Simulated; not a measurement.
**BaSc: a trial structure relaxed**

Where does BaSc go from the start given, caesium chloride type (Pm-3m, No. 221)?

Computed with an electronic-structure code (DFT PBE, scalar-relativistic, plane waves, PAW, unless a step's input says otherwise).

### 1 Starting point

Symmetry: Pm-3m, No. 221, cubic system. Conventional cell: a = 3.882 Å, b = 3.882 Å, c = 3.882 Å, α = 90.00°, β = 90.00°, γ = 90.00°. Ba (site symmetry m-3m) is surrounded by 8 Sc at 3.36 Å. Around Sc (site symmetry m-3m) lie 8 Ba at 3.36 Å.

Structure file:

```
Ba Sc
1.0
     3.88189    0.00000    0.00000
     0.00000    3.88189    0.00000
     0.00000    0.00000    3.88189
Ba Sc
1 1
Direct
  0.00000 0.00000 0.00000
  0.50000 0.50000 0.50000
```

This is candidate A: caesium chloride type (Pm-3m, No. 221).

### 2 Quick check of gap, pressure and forces (candidate A)

The input, input.yaml:

```yaml
crystal:
  lattice:
    - [3.8818942149, 0.0, 0.0]
    - [0.0, 3.8818942149, 0.0]
    - [0.0, 0.0, 3.8818942149]
  atoms:
    - { symbol: Ba, position: [0.0, 0.0, 0.0] }
    - { symbol: Sc, position: [0.5, 0.5, 0.5] }
basis:
  ecutwfc: 420
kpoints:
  mp_grid: { grid: [6, 6, 6] }
hamiltonian:
  xc: pbe
scf:
  occupations: { method: gaussian, width: 0.1 }
  lower_state_search: "off"
output:
  forces: true
  stress: true
  eigenvalues: true
```

On the command line:

```bash
$ dft run input.yaml --threads 1 --pin off --max-ram 2560MiB --backend cpu --events-out ev --progress --plain --runs-dir out
```

What it wrote, cut to the lines that bear on the results:

```text
Warning: RAYON_NUM_THREADS=1 ignored (pool sized by the plan → 1); use --threads N
[...]
Pseudopotentials: kind: paw
Pseudopotential: Ba, paw, valence charge 10, recommended cutoff 420 eV (normal), Ba.paw
Pseudopotential: Sc, paw, valence charge 11, recommended cutoff 420 eV (normal), Sc.paw
Functional definition: PBE
[...]
Crystal: 2 atoms, lattice volume = 58.497 Å³
Basis set: ecut = 420 eV, 1189 PW (Γ), exchange–correlation on 54×54×54 points (8 copies of the dense FFT grid, shifted against one another)
Bands: 15, of which v1, the nominal top of the filled ones, is band 11 counted from 1 (10 counted from 0)
Symmetry: 48 space group operations
Space group: Pm-3m (ITA 221), of the structure as read, at distance tolerance 3.9e-5 Å
k-points: 20 of 216
[...]
SCF iter   1: F=—  HF=-8084.085875 eV  |F-HF|=—  |Δ(HF+E_count)|=         —  Δρ=2.43e-3  dr2=5.36e-3  ethr=1.77e-3  ⟨swp⟩=5.7  Hψ=1747  notcnv=0
[...]
SCF iter   6: F=-8084.085099 eV  HF=-8084.085099 eV  |F-HF|=2.07e-10  |Δ(HF+E_count)|=   5.95e-9  Δρ=9.64e-7  dr2=4.03e-10  ethr=1.22e-10  ⟨swp⟩=3.7  Hψ=1042  notcnv=0
[...]
SCF converged after 6 iterations
Free energy (F): -8084.085099 eV
[...]
E sigma→0 (E₀):  -8084.077529 eV
Entropy (-TS):   -0.015140 eV (-7.570 meV/atom)
Fermi energy:    10.756754 eV
[...]
--- Forces (eV/Å), atoms counted from 1 ---
  atom   1  Ba    -0.00000000    -0.00000000     0.00000000
  atom   2  Sc     0.00000000     0.00000000    -0.00000000
[...]
--- Stress (GPa, compression-positive) ---
        8.105130      -0.000000       0.000000
        0.000000       8.105130      -0.000000
        0.000000      -0.000000       8.105130
  P = ⅓ Tr σ = 8.1051 GPa (81.051 kbar)
--- Band table (eV; the first three rows and the last of 20) ---
  k-point 0: bands = ["-39.0194", "-17.6517", "-17.6517", "-17.6517", "-16.6502", "-1.5970", "-1.5970", "-1.5970", "7.2167", "9.3652", "9.3652", "12.2963", "12.2963", "12.2963", "14.4688"]
[...]
```

It took 1.8 s on 1 thread of AMD EPYC 7R43 (Zen 3), shared host; peak memory 0.37 GiB.

The probe gives pressure 8.1 GPa, largest force 0.00 eV/Å, gap on this mesh none (metal). With stress or forces this large, a rough relaxation on a coarse mesh goes ahead of the careful one.

### 3 Rough relaxation on the coarse mesh (candidate A)

input.yaml: that of step 2 with these lines changed.

```diff
@@ -11,3 +11,3 @@
 kpoints:
-  mp_grid: { grid: [6, 6, 6] }
+  mp_grid: { grid: [4, 4, 4] }
 hamiltonian:
@@ -21 +21,6 @@
   eigenvalues: true
+relax:
+  adjacent_minimum: "off"
+  f_tol: 0.04
+  max_steps: 70
+  cell: { stress_tol: 0.4 }
```

On the command line:

```bash
$ dft run input.yaml --threads 1 --pin off --max-ram 2560MiB --backend cpu --events-out ev --progress --plain --runs-dir out
```

What it wrote:

```text
Warning: RAYON_NUM_THREADS=1 ignored (pool sized by the plan → 1); use --threads N
Engine: dft, x86_64-unknown-linux-gnu
[... 4 set-up lines as earlier in the session ...]
  parameter kappa = 0.804
  parameter beta = 0.06672455060314922
  exchange = pbe_x(kappa = kappa, mu = beta*pi^2/3)
  correlation = pbe_c(beta = beta)
Crystal: 2 atoms, lattice volume = 58.497 Å³
Basis set: ecut = 420 eV, 1189 PW (Γ), exchange–correlation on 54×54×54 points (8 copies of the dense FFT grid, shifted against one another)
Bands: 15, of which v1, the nominal top of the filled ones, is band 11 counted from 1 (10 counted from 0)
[... 2 set-up lines as earlier in the session ...]
k-points: 10 of 64
Non-local potential: Ba, projectors of the file, l = 0: 3, l = 1: 2, l = 2: 2, l = 3: 2
Non-local potential: Sc, projectors of the file, l = 0: 3, l = 1: 2, l = 2: 3, l = 3: 1
PAW form: soft (Blöchl's): semilocal exchange-correlation on the pseudo side does not see the compensation charge
PAW one-centre angular grid: Ba, 194 points (default); XC on 64 Gauss nodes
PAW one-centre angular grid: Sc, 590 points (default); XC on 64 Gauss nodes
Initial density: superposition of atomic densities (neutral atoms: chi_scale 0, normalization atom), corrected by the library's trained network
Initial wavefunctions: pseudopotential atomic-orbital guess
Functional: x = pbe(κ = 0.804, μ = 0.2195149727645171), c = pbe(β = 0.06672455060314922)
SCF iter   1: F=—  HF=-8084.067933 eV  |F-HF|=—  |Δ(HF+E_count)|=         —  Δρ=3.49e-3  dr2=5.94e-3  ethr=1.77e-3  ⟨swp⟩=5.6  Hψ=841  notcnv=0
preconditioner: auto → Kerker (q_TF=auto, 2.300 Å⁻¹)  [metal: Δε(μ)=0.070 eV  Ē_g=8.942 eV  σ=0.100 eV  W_gap=0.37  n_scr=18 (ndim 8)  ℏωp=16.1 eV  f_vac=0.000  D(μ)=4.36/eV (n_scr^D=56)]
SCF iter   2: F=—  HF=-8084.068247 eV  |F-HF|=—  |Δ(HF+E_count)|=   3.14e-4  Δρ=2.16e-3  dr2=2.40e-3  ethr=2.83e-5  ⟨swp⟩=1.9  Hψ=282  notcnv=0
SCF iter   3: F=—  HF=-8084.068815 eV  |F-HF|=—  |Δ(HF+E_count)|=   5.68e-4  Δρ=7.34e-4  dr2=3.38e-4  ethr=1.14e-5  ⟨swp⟩=1.8  Hψ=171  notcnv=0
SCF iter   4: F=—  HF=-8084.068820 eV  |F-HF|=—  |Δ(HF+E_count)|=   5.34e-6  Δρ=1.75e-4  dr2=1.50e-5  ethr=1.61e-6  ⟨swp⟩=2.4  Hψ=255  notcnv=0
SCF iter   5: F=—  HF=-8084.068894 eV  |F-HF|=—  |Δ(HF+E_count)|=   7.40e-5  Δρ=2.20e-5  dr2=1.67e-7  ethr=7.16e-8  ⟨swp⟩=2.3  Hψ=208  notcnv=0
SCF iter   6: F=-8084.068894 eV  HF=-8084.068894 eV  |F-HF|=1.56e-9  |Δ(HF+E_count)|=   1.23e-7  Δρ=5.87e-6  dr2=1.92e-8  ethr=4.76e-10  ⟨swp⟩=6.5  Hψ=752  notcnv=0
SCF 1 converged in 6 iterations: F = -8084.068894 eV  dr2 = 1.92e-8
relax step   1: F+E_penalty+E_count = -8084.06889423 eV  Δ(F+E_penalty+E_count) = +0.000e0 eV  max|allowed force component| = 9.466e-30 eV/Å  Δτ_max = 0.0000 Å  P = +6.620 GPa  Ω = 58.497 Å³  (6 SCF iters, dr2 threshold 1.00e-7 eV, accepted)
Crystal: 2 atoms, lattice volume = 67.476 Å³
Basis set: ecut = 420 eV, 1357 PW (Γ), exchange–correlation on 54×54×54 points (8 copies of the dense FFT grid, shifted against one another)
Initial density: handed on by an earlier stage of this run
Initial wavefunctions: those handed on with the density
iter 1 solved again at ethr=1.64e-4 eV; its pass at ethr=3.10e-3 eV (dr2=3.44e-2 eV) is discarded
SCF iter   1: F=—  HF=-8084.325908 eV  |F-HF|=—  |Δ(HF+E_count)|=         —  Δρ=6.21e-3  dr2=3.54e-2  ethr=1.64e-4  ⟨swp⟩=1.9  Hψ=1130  notcnv=0
preconditioner: auto → Kerker (q_TF=auto, 2.246 Å⁻¹)  [metal: Δε(μ)=0.063 eV  Ē_g=8.659 eV  σ=0.100 eV  W_gap=0.34  n_scr=18 (ndim 8)  ℏωp=15.0 eV  f_vac=0.000  D(μ)=6.78/eV (n_scr^D=80)]
SCF iter   2: F=—  HF=-8084.318695 eV  |F-HF|=—  |Δ(HF+E_count)|=   7.21e-3  Δρ=3.69e-3  dr2=1.43e-2  ethr=1.64e-4  ⟨swp⟩=1.8  Hψ=183  notcnv=0
SCF iter   3: F=—  HF=-8084.314478 eV  |F-HF|=—  |Δ(HF+E_count)|=   4.22e-3  Δρ=1.37e-3  dr2=1.78e-3  ethr=6.80e-5  ⟨swp⟩=2.0  Hψ=231  notcnv=0
SCF iter   4: F=—  HF=-8084.314123 eV  |F-HF|=—  |Δ(HF+E_count)|=   3.55e-4  Δρ=3.93e-4  dr2=8.32e-5  ethr=8.46e-6  ⟨swp⟩=2.2  Hψ=248  notcnv=0
SCF iter   5: F=—  HF=-8084.314048 eV  |F-HF|=—  |Δ(HF+E_count)|=   7.49e-5  Δρ=8.05e-5  dr2=5.98e-6  ethr=3.96e-7  ⟨swp⟩=2.5  Hψ=255  notcnv=0
SCF iter   6: F=—  HF=-8084.314047 eV  |F-HF|=—  |Δ(HF+E_count)|=   6.91e-7  Δρ=2.52e-5  dr2=4.77e-7  ethr=2.85e-8  ⟨swp⟩=2.4  Hψ=262  notcnv=0
SCF iter   7: F=-8084.314047 eV  HF=-8084.314047 eV  |F-HF|=2.51e-9  |Δ(HF+E_count)|=   3.84e-8  Δρ=2.45e-6  dr2=2.82e-9  ethr=9.52e-10  ⟨swp⟩=7.5  Hψ=871  notcnv=0
SCF 2 converged in 7 iterations: F = -8084.314047 eV  dr2 = 2.82e-9
relax step   2: F+E_penalty+E_count = -8084.31404711 eV  Δ(F+E_penalty+E_count) = -2.452e-1 eV  max|allowed force component| = 9.442e-30 eV/Å  Δτ_max = 0.0000 Å  P = +2.729 GPa  Ω = 67.476 Å³  energy of the carried Pulay correction = -6.026e-4 eV  (7 SCF iters, dr2 threshold 2.00e-7 eV, accepted)
Crystal: 2 atoms, lattice volume = 75.584 Å³
Basis set: ecut = 420 eV, 1419 PW (Γ), exchange–correlation on 54×54×54 points (8 copies of the dense FFT grid, shifted against one another)
iter 1 solved again at ethr=9.30e-5 eV; its pass at ethr=3.10e-3 eV (dr2=1.95e-2 eV) is discarded
SCF iter   1: F=—  HF=-8084.399357 eV  |F-HF|=—  |Δ(HF+E_count)|=         —  Δρ=4.40e-3  dr2=2.03e-2  ethr=9.30e-5  ⟨swp⟩=2.2  Hψ=1171  notcnv=0
preconditioner: auto → Kerker (q_TF=auto, 2.204 Å⁻¹)  [metal: Δε(μ)=0.028 eV  Ē_g=8.479 eV  σ=0.100 eV  W_gap=0.15  n_scr=18 (ndim 8)  ℏωp=14.2 eV  f_vac=0.000  D(μ)=6.94/eV (n_scr^D=80)]
SCF iter   2: F=—  HF=-8084.396443 eV  |F-HF|=—  |Δ(HF+E_count)|=   2.91e-3  Δρ=2.41e-3  dr2=6.09e-3  ethr=9.30e-5  ⟨swp⟩=1.8  Hψ=172  notcnv=0
SCF iter   3: F=—  HF=-8084.395234 eV  |F-HF|=—  |Δ(HF+E_count)|=   1.21e-3  Δρ=3.30e-4  dr2=7.00e-5  ethr=2.90e-5  ⟨swp⟩=2.0  Hψ=218  notcnv=0
SCF iter   4: F=—  HF=-8084.394981 eV  |F-HF|=—  |Δ(HF+E_count)|=   2.53e-4  Δρ=9.14e-5  dr2=1.00e-5  ethr=3.33e-7  ⟨swp⟩=2.3  Hψ=264  notcnv=0
SCF iter   5: F=—  HF=-8084.394982 eV  |F-HF|=—  |Δ(HF+E_count)|=   5.57e-7  Δρ=2.58e-5  dr2=5.04e-7  ethr=4.78e-8  ⟨swp⟩=2.4  Hψ=232  notcnv=0
SCF iter   6: F=-8084.394982 eV  HF=-8084.394982 eV  |F-HF|=3.80e-9  |Δ(HF+E_count)|=   9.96e-8  Δρ=4.11e-6  dr2=1.23e-8  ethr=9.52e-10  ⟨swp⟩=7.2  Hψ=883  notcnv=0
SCF 3 converged in 6 iterations: F = -8084.394982 eV  dr2 = 1.23e-8
relax step   3: F+E_penalty+E_count = -8084.39498181 eV  Δ(F+E_penalty+E_count) = -8.093e-2 eV  max|allowed force component| = 2.054e-30 eV/Å  Δτ_max = 0.0000 Å  P = +0.511 GPa  Ω = 75.584 Å³  energy of the carried Pulay correction = -1.078e-3 eV  (6 SCF iters, dr2 threshold 2.00e-7 eV, accepted)
Crystal: 2 atoms, lattice volume = 77.734 Å³
Basis set: ecut = 420 eV, 1503 PW (Γ), exchange–correlation on 54×54×54 points (8 copies of the dense FFT grid, shifted against one another)
iter 1 solved again at ethr=8.74e-6 eV; its pass at ethr=3.10e-3 eV (dr2=1.84e-3 eV) is discarded
SCF iter   1: F=—  HF=-8084.398720 eV  |F-HF|=—  |Δ(HF+E_count)|=         —  Δρ=1.22e-3  dr2=2.04e-3  ethr=8.74e-6  ⟨swp⟩=2.3  Hψ=1141  notcnv=0
preconditioner: auto → Kerker (q_TF=auto, 2.194 Å⁻¹)  [metal: Δε(μ)=0.042 eV  Ē_g=8.447 eV  σ=0.100 eV  W_gap=0.23  n_scr=18 (ndim 8)  ℏωp=14.0 eV  f_vac=0.000  D(μ)=6.97/eV (n_scr^D=80)]
SCF iter   2: F=—  HF=-8084.398455 eV  |F-HF|=—  |Δ(HF+E_count)|=   2.65e-4  Δρ=6.06e-4  dr2=5.01e-4  ethr=8.74e-6  ⟨swp⟩=1.9  Hψ=165  notcnv=0
SCF iter   3: F=—  HF=-8084.398378 eV  |F-HF|=—  |Δ(HF+E_count)|=   7.74e-5  Δρ=1.02e-4  dr2=6.07e-6  ethr=2.39e-6  ⟨swp⟩=2.4  Hψ=242  notcnv=0
SCF iter   4: F=—  HF=-8084.398095 eV  |F-HF|=—  |Δ(HF+E_count)|=   2.83e-4  Δρ=3.21e-5  dr2=1.41e-6  ethr=2.89e-8  ⟨swp⟩=2.6  Hψ=273  notcnv=0
iter 5 did not close the SCF: its close was put off for the readings that it lacked (scf_convergence_deferred on its scf_iter line)
SCF iter   5: F=-8084.398095 eV  HF=-8084.398095 eV  |F-HF|=4.73e-9  |Δ(HF+E_count)|=   9.29e-8  Δρ=6.33e-6  dr2=2.37e-8  ethr=6.71e-9  ⟨swp⟩=2.1  Hψ=216  notcnv=0
SCF iter   6: F=-8084.398095 eV  HF=-8084.398095 eV  |F-HF|=1.26e-10  |Δ(HF+E_count)|=   5.57e-9  Δρ=1.22e-6  dr2=1.08e-9  ethr=1.13e-10  ⟨swp⟩=4.5  Hψ=848  notcnv=0
SCF 4 converged in 6 iterations: F = -8084.398095 eV  dr2 = 1.08e-9
relax step   4: F+E_penalty+E_count = -8084.39809453 eV  Δ(F+E_penalty+E_count) = -3.113e-3 eV  max|allowed force component| = 4.552e-30 eV/Å  Δτ_max = 0.0000 Å  P = -0.023 GPa  Ω = 77.734 Å³  energy of the carried Pulay correction = -1.195e-3 eV  (6 SCF iters, dr2 threshold 2.00e-7 eV, accepted)
Basis set: ecut = 420 eV, 1503 PW (Γ), exchange–correlation on 60×60×60 points (8 copies of the dense FFT grid, shifted against one another)
Initial wavefunctions: pseudopotential atomic-orbital guess (no wavefunctions were taken with the density)
iter 1 solved again at ethr=1.06e-7 eV; its pass at ethr=3.10e-3 eV (dr2=2.23e-5 eV) is discarded
SCF iter   1: F=—  HF=-8084.400365 eV  |F-HF|=—  |Δ(HF+E_count)|=         —  Δρ=1.89e-4  dr2=3.07e-6  ethr=1.06e-7  ⟨swp⟩=3.0  Hψ=1346  notcnv=0
preconditioner: auto → Kerker (q_TF=auto, 2.194 Å⁻¹)  [metal: Δε(μ)=0.039 eV  Ē_g=8.454 eV  σ=0.100 eV  W_gap=0.21  n_scr=18 (ndim 8)  ℏωp=14.0 eV  f_vac=0.000  D(μ)=6.96/eV (n_scr^D=80)]
SCF iter   2: F=—  HF=-8084.400315 eV  |F-HF|=—  |Δ(HF+E_count)|=   5.00e-5  Δρ=1.01e-4  dr2=8.74e-7  ethr=1.46e-8  ⟨swp⟩=2.0  Hψ=225  notcnv=0
SCF iter   3: F=—  HF=-8084.400320 eV  |F-HF|=—  |Δ(HF+E_count)|=   5.10e-6  Δρ=2.75e-6  dr2=2.40e-9  ethr=4.16e-9  ⟨swp⟩=2.0  Hψ=221  notcnv=0
iter 4 did not close the SCF: its close was put off for the readings that it lacked (scf_convergence_deferred on its scf_iter line)
SCF iter   4: F=-8084.400320 eV  HF=-8084.400320 eV  |F-HF|=5.91e-10  |Δ(HF+E_count)|=   4.28e-9  Δρ=1.09e-6  dr2=5.34e-10  ethr=1.14e-11  ⟨swp⟩=2.0  Hψ=257  notcnv=0
iter 5 did not close the SCF: its close was put off for the readings that it lacked (scf_convergence_deferred on its scf_iter line)
SCF iter   5: F=-8084.400320 eV  HF=-8084.400320 eV  |F-HF|=1.00e-11  |Δ(HF+E_count)|=  7.88e-10  Δρ=1.72e-7  dr2=3.44e-11  ethr=2.54e-12  ⟨swp⟩=2.0  Hψ=208  notcnv=0
SCF iter   6: F=-8084.400320 eV  HF=-8084.400320 eV  |F-HF|=1.82e-12  |Δ(HF+E_count)|=  9.09e-12  Δρ=2.85e-8  dr2=5.51e-13  ethr=1.00e-12  ⟨swp⟩=2.7  Hψ=457  notcnv=0
SCF 5 converged in 6 iterations: F = -8084.400320 eV  dr2 = 5.51e-13
relax step   5: F+E_penalty+E_count = -8084.40031994 eV  Δ(F+E_penalty+E_count) = -2.225e-3 eV  max|allowed force component| = 1.972e-30 eV/Å  Δτ_max = 0.0000 Å  P = +0.029 GPa  Ω = 77.734 Å³  stress off target by 2.93e-2 GPa  SCF on the basis re-selected at this cell (its energy is not comparable with the rows above)  (6 SCF iters)
basis re-selected at this cell: Δ(F+E_penalty+E_count) = -2.225e-3 eV, ΔP = +0.053 GPa vs the last step (what re-selecting the basis moved, of the pressure what is left beyond the Pulay correction that the steps carried, after the strain that the cell walked since its last selection, with what the two solves' SCF thresholds leave and, on support functions, any second-order correction that the steps lacked; it is no measure of the basis error at this ecutwfc). The dense FFT grid was sized anew with the basis: this SCF ran on 30×30×30 points, the steps before it on 27×27×27, so part of this shift can come from that change (see relax.cell in the input reference). This SCF's stress stands 2.93e-2 GPa from its target on what of the cell is left free (relax.cell.stress_tol is 4.00e-1 GPa) and its largest allowed force component is 1.97e-30 eV/Å (relax.f_tol is 4.00e-2 eV/Å): within both
SCF converged after 6 iterations
Free energy (F): -8084.400320 eV
Harris-Foulkes:  -8084.400320 eV  (|F-HF|=1.82e-12)
Internal energy: -8084.365508 eV  (E = F + TS)
E sigma→0 (E₀):  -8084.382914 eV
Entropy (-TS):   -0.034812 eV (-17.406 meV/atom)
Fermi energy:    7.685237 eV
--- Per-component energies (eV) ---
  E_band       = -251.706485
  E_kinetic    = 426.273335
  E_local      = -1284.331629  (includes V_loc(G=0)·N_el)
  E_nonlocal   = 141.612988
  E_hartree    = 439.487049
  E_xc         = -270.413564
  E_vxc        = -262.230722  (∫ρ·V_xc dr)
  E_paw        = -6181.534255  (= ΣΔE_a)
  E_vpaw       = -152.004563  (= ΣTr[D̂ρ^β])
  E_aug_tail   = 0.000008  (compensation charges beyond the density's cutoff)
  E_ewald      = -1355.459440
  E_smearing   = -0.034812  (= −TS)
  E_closure    = 0.000000  (closes the sum)
  Σ components = -8084.400320   (vs F -8084.400320, Δ=0.00e0)
--- Forces (eV/Å), atoms counted from 1 ---
  atom   1  Ba    -0.00000000     0.00000000     0.00000000
  atom   2  Sc     0.00000000     0.00000000     0.00000000
  max |Σ_I F_I| component: 4.47e-30 eV/Å
--- Stress (GPa, compression-positive) ---
        0.029343      -0.000000      -0.000000
       -0.000000       0.029343      -0.000000
       -0.000000      -0.000000       0.029343
  P = ⅓ Tr σ = 0.0293 GPa (0.293 kbar)
--- Band table (eV; the first three rows and the last of 10) ---
  k-point 0: bands = ["-42.7464", "-21.3444", "-21.3444", "-21.3444", "-20.0554", "-5.1537", "-5.1537", "-5.1537", "4.0968", "6.8500", "6.8500", "8.8286", "8.8286", "8.8286", "10.5806"]
  k-point 1: bands = ["-42.7462", "-21.3529", "-21.3439", "-21.3439", "-20.0383", "-5.3901", "-5.1367", "-5.1367", "4.8451", "7.1813", "7.2009", "8.7660", "8.7660", "8.9381", "9.9138"]
  k-point 2: bands = ["-42.7460", "-21.3613", "-21.3433", "-21.3433", "-20.0211", "-5.6091", "-5.1195", "-5.1195", "6.3911", "6.5692", "7.8284", "8.7576", "8.7576", "8.9897", "9.0595"]
  k-point 9: bands = ["-42.7451", "-21.3533", "-21.3533", "-21.3533", "-19.9773", "-5.4757", "-5.4757", "-5.4757", "7.3448", "7.3448", "7.3448", "8.3764", "8.3764", "8.3764", "9.4645"]
--- Relaxed structure (4 steps of the walk, 4 accepted, 1 SCFs on fresh bases) ---
  F+E_penalty+E_count = -8084.40031994 eV   max|allowed force component| = 1.972e-30 eV/Å   (the final SCF, on the basis selected at the relaxed cell)
  cell:  # Å, volume = 77.7343 Å³
    - [4.267801551557296, 4.269144710058373e-33, -3.0814879110195774e-33]
    - [4.012354050806741e-33, 4.267801551557296, 6.419766481290786e-35]
    - [-2.0543252740130518e-33, 0.0, 4.267801551557296]
  atoms:
    - { symbol: Ba, position: [-1.506962168517122e-37, -2.0672145240899917e-36, 1.3160844598944948e-47] }
    - { symbol: Sc, position: [0.5, 0.5, 0.5] }
```

Run time: 6.7 s. Hardware: 1 thread of AMD EPYC 7R43 (Zen 3), shared host; peak memory 0.38 GiB.

Step by step:

```
step  E - E(step 1) (eV/cell)  largest force component (eV/Å)  pressure (GPa)  volume (Å³)
   1                   0.0000                          0.0000            6.62        58.50
   2                  -0.2452                          0.0000            2.73        67.48
   3                  -0.3261                          0.0000            0.51        75.58
   4                  -0.3292                          0.0000           -0.02        77.73
   5                  -0.3314                          0.0000            0.03        77.73
```

Step 1 is the start. Step 5 repeats the geometry before it on a plane-wave basis chosen anew for that cell, so its energy need not be comparable with the rows above.

|  | before | after | change |
| --- | --- | --- | --- |
| a (Å) | 3.882 | 4.268 | +9.9 % |
| b (Å) | 3.882 | 4.268 | +9.9 % |
| c (Å) | 3.882 | 4.268 | +9.9 % |
| volume (Å³/atom) | 29.25 | 38.87 | +32.9 % |
| shortest distance (Å) | 3.362 | 3.696 | +9.9 % |
| space group (0.01 Å) | Pm-3m | Pm-3m | same |

The run keeps the 48 symmetry operations of the start, so it could not have lowered the symmetry.

### 4 Full relaxation (candidate A)

The input, input.yaml:

```yaml
crystal:
  lattice:
    - [4.2678015516, 0.0, 0.0]
    - [0.0, 4.2678015516, 0.0]
    - [0.0, 0.0, 4.2678015516]
  atoms:
    - { symbol: Ba, position: [0.0, 0.0, 0.0] }
    - { symbol: Sc, position: [0.5, 0.5, 0.5] }
basis:
  ecutwfc: 420
kpoints:
  mp_grid: { grid: [14, 14, 14] }
hamiltonian:
  xc: pbe
scf:
  occupations: { method: gaussian, width: 0.1 }
output:
  forces: true
  stress: true
  eigenvalues: true
relax:
  adjacent_minimum: "off"
  f_tol: 0.01
  max_steps: 80
  cell: { stress_tol: 0.05 }
```

On the command line:

```bash
$ dft run input.yaml --threads 1 --pin off --max-ram 2560MiB --backend cpu --events-out ev --progress --plain --runs-dir out
```

What it wrote, cut to the lines that bear on the results:

```text
Warning: RAYON_NUM_THREADS=1 ignored (pool sized by the plan → 1); use --threads N
[...]
[... 4 set-up lines as earlier in the session ...]
[...]
Crystal: 2 atoms, lattice volume = 77.734 Å³
Basis set: ecut = 420 eV, 1503 PW (Γ), exchange–correlation on 60×60×60 points (8 copies of the dense FFT grid, shifted against one another)
Bands: 15, of which v1, the nominal top of the filled ones, is band 11 counted from 1 (10 counted from 0)
[... 1 set-up line as earlier in the session ...]
Space group: Pm-3m (ITA 221), of the structure as read, at distance tolerance 4.3e-5 Å
k-points: 120 of 2744
[...]
SCF iter   1: F=—  HF=-8084.451643 eV  |F-HF|=—  |Δ(HF+E_count)|=         —  Δρ=4.72e-3  dr2=2.72e-2  ethr=1.77e-3  ⟨swp⟩=6.1  Hψ=10582  notcnv=0
[...]
--- Stress (GPa, compression-positive) ---
        0.002424       0.000000      -0.000000
        0.000000       0.002424       0.000000
       -0.000000       0.000000       0.002424
  P = ⅓ Tr σ = 0.0024 GPa (0.024 kbar)
--- Band table (eV; the first three rows and the last of 120) ---
  k-point 0: bands = ["-42.6031", "-21.2015", "-21.2015", "-21.2015", "-19.8927", "-4.9871", "-4.9871", "-4.9871", "4.2227", "6.9569", "6.9569", "8.9689", "8.9689", "8.9689", "10.7445"]
[...]
--- Relaxed structure (3 steps of the walk, 3 accepted, 1 SCFs on fresh bases) ---
  F+E_penalty+E_count = -8084.44907569 eV   max|allowed force component| = 7.396e-30 eV/Å   (the final SCF, on the basis selected at the relaxed cell)
  cell:  # Å, volume = 76.6483 Å³
    - [4.2478341823991554, 5.135813185032629e-34, 1.7654357823549661e-34]
    - [5.135813185032629e-34, 4.2478341823991554, -3.209883240645393e-35]
    - [4.814824860968089e-35, -3.209883240645393e-35, 4.2478341823991554]
  atoms:
    - { symbol: Ba, position: [-1.0811672245392677e-35, -2.350363531935446e-36, -9.401454128617362e-37] }
    - { symbol: Sc, position: [0.5, 0.5, 0.5] }
```

It took 39 s on 1 thread of AMD EPYC 7R43 (Zen 3), shared host; peak memory 0.5 GiB.

Relaxation path:

```csv
step,E - E(step 1) (eV/cell),largest force component (eV/Å),pressure (GPa),volume (Å³)
1,0.0000,0.0000,-0.26,77.73
2,-0.0007,0.0000,-0.13,77.21
3,-0.0009,0.0000,0.00,76.65
4,-0.0009,0.0000,0.00,76.65
```

Step 1 is the start. Step 4 repeats the geometry before it on a plane-wave basis chosen anew for that cell, so its energy need not be comparable with the rows above.

|  | before | after | change |
| --- | --- | --- | --- |
| a (Å) | 4.268 | 4.248 | -0.5 % |
| b (Å) | 4.268 | 4.248 | -0.5 % |
| c (Å) | 4.268 | 4.248 | -0.5 % |
| volume (Å³/atom) | 38.87 | 38.32 | -1.4 % |
| shortest distance (Å) | 3.696 | 3.679 | -0.5 % |
| space group (0.01 Å) | Pm-3m | Pm-3m | same |

The run keeps the 48 symmetry operations of the start, so it could not have lowered the symmetry.

(Part 1 of 2 ends here.)
